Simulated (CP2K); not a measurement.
# CH7AlOSi2 (SMILES [SiH3][AlH][SiH]1CO1): IPEA1-xTB

Aim: the energy difference between two shapes of CH7AlOSi2 at IPEA1-xTB, from 2 runs. 

The calculation is run with CP2K 2026.2.

1 further run of the same task is left out (it didn't finish).

## Step 1: Starting point

CH7AlOSi2: 12 atoms, total charge 0, spin state singlet. As SMILES, `[SiH3][AlH][SiH]1CO1`. The shape comes from a force field and isn't a relaxed structure. This is one conformer, not always the lowest.

Bond lengths: Si1–Al2 2.317 Å, Al2–Si3 2.353 Å, Si3–C4 1.787 Å, Si3–O5 1.741 Å, C4–O5 1.349 Å, Si1–H6 1.417 Å, Si1–H7 1.491 Å, Si1–H8 1.502 Å, Al2–H9 1.638 Å, Si3–H10 1.508 Å, C4–H11 1.189 Å, C4–H12 1.060 Å. Some angles: Si1–Al2–Si3 119.1°, Al2–Si3–C4 120.0°, Al2–Si3–O5 110.0°, C4–Si3–O5 44.9°, Si3–C4–O5 65.7°, Si3–O5–C4 69.3°, Si1–Al2–H9 119.9°, Si3–Al2–H9 121.0°, Al2–Si1–H6 113.0°, Al2–Si1–H7 108.9°.

## Step 2: Energy and gradient at IPEA1-xTB

The input, qs.inp:

```
&GLOBAL
  PROJECT_NAME qs
  RUN_TYPE ENERGY_FORCE
  PRINT_LEVEL MEDIUM
&END GLOBAL
&FORCE_EVAL
  METHOD Quickstep
  &DFT
    CHARGE 0
    MULTIPLICITY 1
    &QS
      METHOD XTB
      EPS_DEFAULT 1.0E-10
      &XTB
        GFN_TYPE TBLITE
        &TBLITE
          METHOD IPEA1
        &END TBLITE
        CHECK_ATOMIC_CHARGES F
      &END XTB
    &END QS
    &POISSON
      PERIODIC NONE
      POISSON_SOLVER ANALYTIC
    &END POISSON
    &SCF
      SCF_GUESS ATOMIC
      EPS_SCF 1.0E-07
      MAX_SCF 150
      ADDED_MOS 2
      &DIAGONALIZATION
        ALGORITHM STANDARD
      &END DIAGONALIZATION
      &MIXING
        METHOD DIRECT_P_MIXING
        ALPHA 0.4
      &END MIXING
    &END SCF
    ! extra output
    &PRINT
      &MOMENTS
        PERIODIC F
        REFERENCE COM
        MAX_MOMENT 1
      &END MOMENTS
      &MO ON
        ENERGIES T
        OCCUPATION_NUMBERS T
        NDIGITS 6
        &EACH
          QS_SCF 0
        &END EACH
        ADD_LAST NUMERIC
      &END MO
      &HIRSHFELD OFF
      &END HIRSHFELD
    &END PRINT
  &END DFT
  &SUBSYS
    ! vacuum box
    &CELL
      ABC [angstrom] 17.9 16.1 17.7
      PERIODIC NONE
    &END CELL
    &COORD
      UNIT bohr
      Si    -3.5598661    -1.8366248     1.9422605
      Al     0.5901615    -0.7016553     2.7571104
      Si     3.1048200     0.8377156    -0.5703193
      C      1.7398708     1.3583351    -3.6139122
      O      1.5970075     3.3629566    -2.0454396
      H     -4.0725488    -4.4051406     2.5035092
      H     -4.1445473    -1.2853917    -0.7581581
      H     -5.2492812    -0.1496663     3.4774740
      H      1.7264538    -0.9677287     5.6232580
      H      5.8555054     1.5072456    -0.2450975
      H     -0.3344815     0.5136276    -3.7817199
      H      2.8922258     1.6616362    -5.2249038
    &END COORD
    &TOPOLOGY
      &CENTER_COORDINATES
      &END CENTER_COORDINATES
    &END TOPOLOGY
  &END SUBSYS
  ! extra output
  &PRINT
    &FORCES ON
    &END FORCES
  &END PRINT
&END FORCE_EVAL
```

Run with:

```console
$ OMP_NUM_THREADS=1 cp2k.psmp qs.inp > qs.out
```

Log:

```text
CP2K| version string:                                       CP2K version 2026.2
[...]
 GLOBAL| Method name                                                        CP2K
[...]
 GLOBAL| Run type                                                   ENERGY_FORCE
[...]
                             - Atoms:                                         12
[...]
                             - Spherical basis functions:                     51
[...]
 Number of electrons:                                                         28
[...]
  *** SCF run converged in    18 steps ***
[...]
  Fermi energy:                                                -0.31367664545284
[...]
 TB_DIPOLE| Moment [Debye]         -0.17248642      -1.93658369      -0.41323506
 TB_DIPOLE| Derivative [a.u.]       0.00000000       0.00000000       0.00000000
[...]
 ENERGY| Total FORCE_EVAL ( QS ) energy [hartree]            -16.134574899037432
 FORCES| Atomic forces [hartree/bohr]
 FORCES|   Atom     x               y               z               |f|
 FORCES|      1 -6.02576738E-04  2.99282529E-02 -1.33348516E-03   2.99640051E-02
 FORCES|      2  1.22327218E-02 -1.49878325E-04  1.76248483E-02   2.14545386E-02
 FORCES|      3  3.12658073E-02  2.83866424E-02  4.65739283E-02   6.28687758E-02
 FORCES|      4 -7.01074374E-02 -8.00484888E-02 -5.04568335E-02   1.17765468E-01
 FORCES|      5  1.74385739E-02  4.11086768E-02  7.09746357E-02   8.38535991E-02
 FORCES|      6 -1.30601805E-02 -1.12035373E-02 -4.84579905E-04   1.72140170E-02
 FORCES|      7 -4.86786705E-03 -6.41871165E-03  1.43945950E-02   1.64954646E-02
 FORCES|      8  2.54620708E-03 -1.60104797E-02 -1.30867058E-02   2.08345986E-02
 FORCES|      9 -3.91102271E-03  2.48667454E-03 -1.80813209E-02   1.86658462E-02
 FORCES|     10 -2.01764627E-02 -4.29944534E-03 -1.13867336E-02   2.35633737E-02
 FORCES|     11  5.31793166E-02  1.56510505E-02 -2.31092340E-02   6.00585697E-02
 FORCES|     12 -3.93707952E-03  5.69243983E-04 -3.16291144E-02   3.18782922E-02
 FORCES| Sum    -3.90312782E-17 -7.57857319E-17  2.08166817E-16
[...]
```

Run time: 1.3 s. Hardware: 1 thread of AMD EPYC 7R43 (Zen 3), shared host; peak memory 0.18 GiB.

## Step 3: The distorted shape

The input, gas.inp:

```
&GLOBAL
  PROJECT_NAME gas
  RUN_TYPE ENERGY_FORCE
  PRINT_LEVEL MEDIUM
&END GLOBAL
&FORCE_EVAL
  METHOD QUICKSTEP
  &DFT
    ! Quickstep
    &QS
      METHOD XTB
      EPS_DEFAULT 1.0E-10
      &XTB
        GFN_TYPE TBLITE
        &TBLITE
          METHOD IPEA1
        &END TBLITE
        CHECK_ATOMIC_CHARGES F
      &END XTB
    &END QS
    &POISSON
      PERIODIC NONE
      POISSON_SOLVER ANALYTIC
    &END POISSON
    ! self-consistent field
    &SCF
      SCF_GUESS ATOMIC
      EPS_SCF 1.0E-07
      MAX_SCF 150
      ADDED_MOS 2
      &DIAGONALIZATION
        ALGORITHM STANDARD
      &END DIAGONALIZATION
      &MIXING
        METHOD DIRECT_P_MIXING
        ALPHA 0.4
      &END MIXING
    &END SCF
    &PRINT
      &MOMENTS
        PERIODIC F
        REFERENCE COM
        MAX_MOMENT 1
      &END MOMENTS
      &MO ON
        ENERGIES T
        OCCUPATION_NUMBERS T
        NDIGITS 6
        &EACH
          QS_SCF 0
        &END EACH
        ADD_LAST NUMERIC
      &END MO
      &HIRSHFELD OFF
      &END HIRSHFELD
    &END PRINT
  &END DFT
  ! atoms, cell and kinds
  &SUBSYS
    &CELL
      ABC 17.9 16.3 17.8
      PERIODIC NONE
    &END CELL
    &COORD
      UNIT bohr
      Si    -3.5345664    -1.8005499     1.8872279
      Al     0.6800293    -0.7525343     3.0183556
      Si     3.2099058     0.7741036    -0.6249362
      C      1.6204931     1.5509020    -3.6109170
      O      1.6869113     3.5192502    -1.8814794
      H     -3.8260113    -4.6915890     2.4319849
      H     -4.1215494    -1.5291815    -0.7302714
      H     -5.1314568    -0.3461525     3.2972300
      H      2.0339481    -1.1042256     5.7036319
      H      5.9836779     1.8336787    -0.1420526
      H     -0.3752013     0.5988107    -3.6863001
      H      2.8913717     1.4682095    -5.2853391
    &END COORD
    &TOPOLOGY
      &CENTER_COORDINATES
      &END CENTER_COORDINATES
    &END TOPOLOGY
  &END SUBSYS
  ! extra output
  &PRINT
    &FORCES ON
    &END FORCES
  &END PRINT
&END FORCE_EVAL
```

Run with:

```console
$ OMP_NUM_THREADS=1 cp2k.psmp -i gas.inp > gas.out 2>&1
```

Log:

```text
CP2K| version string:                                       CP2K version 2026.2
[...]
 GLOBAL| Method name                                                        CP2K
[...]
 GLOBAL| Run type                                                   ENERGY_FORCE
[...]
                             - Atoms:                                         12
[...]
                             - Spherical basis functions:                     51
[...]
 Number of electrons:                                                         28
[...]
  *** SCF run converged in    17 steps ***
[...]
  Fermi energy:                                                -0.31002046195646
[...]
 TB_DIPOLE| Moment [Debye]         -0.64424171      -2.14882791      -0.19883203
 TB_DIPOLE| Derivative [a.u.]       0.00000000       0.00000000       0.00000000
[...]
 ENERGY| Total FORCE_EVAL ( QS ) energy [hartree]            -16.116056567100433
 FORCES| Atomic forces [hartree/bohr]
 FORCES|   Atom     x               y               z               |f|
 FORCES|      1  4.73975022E-02 -5.31075219E-02  1.92665331E-03   7.12084552E-02
 FORCES|      2  1.30881147E-02  3.62324719E-03 -9.82339495E-03   1.67608399E-02
 FORCES|      3  2.51121424E-02  4.78295740E-02  4.96044469E-02   7.33409094E-02
 FORCES|      4 -2.63409969E-02 -7.00087916E-02 -2.95156300E-02   8.04130054E-02
 FORCES|      5  2.06070513E-02 -1.02209058E-02  2.73817280E-02   3.57613829E-02
 FORCES|      6 -6.61116291E-03  3.47589268E-02 -7.21291993E-03   3.61097865E-02
 FORCES|      7 -6.30574017E-03 -9.30765340E-05 -8.49143187E-03   1.05771186E-02
 FORCES|      8 -3.79902178E-02  1.76414868E-02  2.04475443E-02   4.66109512E-02
 FORCES|      9 -6.18241257E-03  2.08097338E-03 -1.33277622E-02   1.48385283E-02
 FORCES|     10 -3.63981348E-02 -1.77160737E-02 -1.66283863E-02   4.37628463E-02
 FORCES|     11  4.45664446E-02  2.68675833E-02 -2.09387445E-02   5.60933689E-02
 FORCES|     12 -3.09425901E-02  1.83445781E-02  6.57789730E-03   3.65682398E-02
 FORCES| Sum    -3.12250226E-17  3.43475248E-16 -7.45931095E-17
[...]
```

Run time: 1.3 s. Hardware: 1 thread of AMD EPYC 7R43 (Zen 3), shared host; peak memory 0.19 GiB.

## Step 4: Outcome

Level: IPEA1-xTB.

```
                                                  quantity         value
                                 first shape: total energy  -16.13457 Eh
    first shape: dipole moment (from atomic charges alone)        1.99 D
                                  first shape: HOMO energy     -10.56 eV
                                  first shape: LUMO energy      -7.64 eV
                                first shape: HOMO–LUMO gap       2.92 eV
                     first shape: largest force on an atom    6.056 eV/Å
                             distorted shape: total energy  -16.11606 Eh
distorted shape: dipole moment (from atomic charges alone)        2.25 D
                              distorted shape: HOMO energy     -10.26 eV
                              distorted shape: LUMO energy      -7.54 eV
                            distorted shape: HOMO–LUMO gap       2.72 eV
                 distorted shape: largest force on an atom    4.135 eV/Å
                    energy change with the atoms displaced      0.504 eV
```

With the atoms displaced the energy rises by 0.50 eV (48.6 kJ/mol). The first shape isn't relaxed at this level, so the change isn't measured from a minimum. The dipole (first shape) comes from point charges on the atoms alone, without atomic dipoles, so it is partial. The dipole (distorted shape) comes from point charges on the atoms alone, without atomic dipoles, so it is partial.
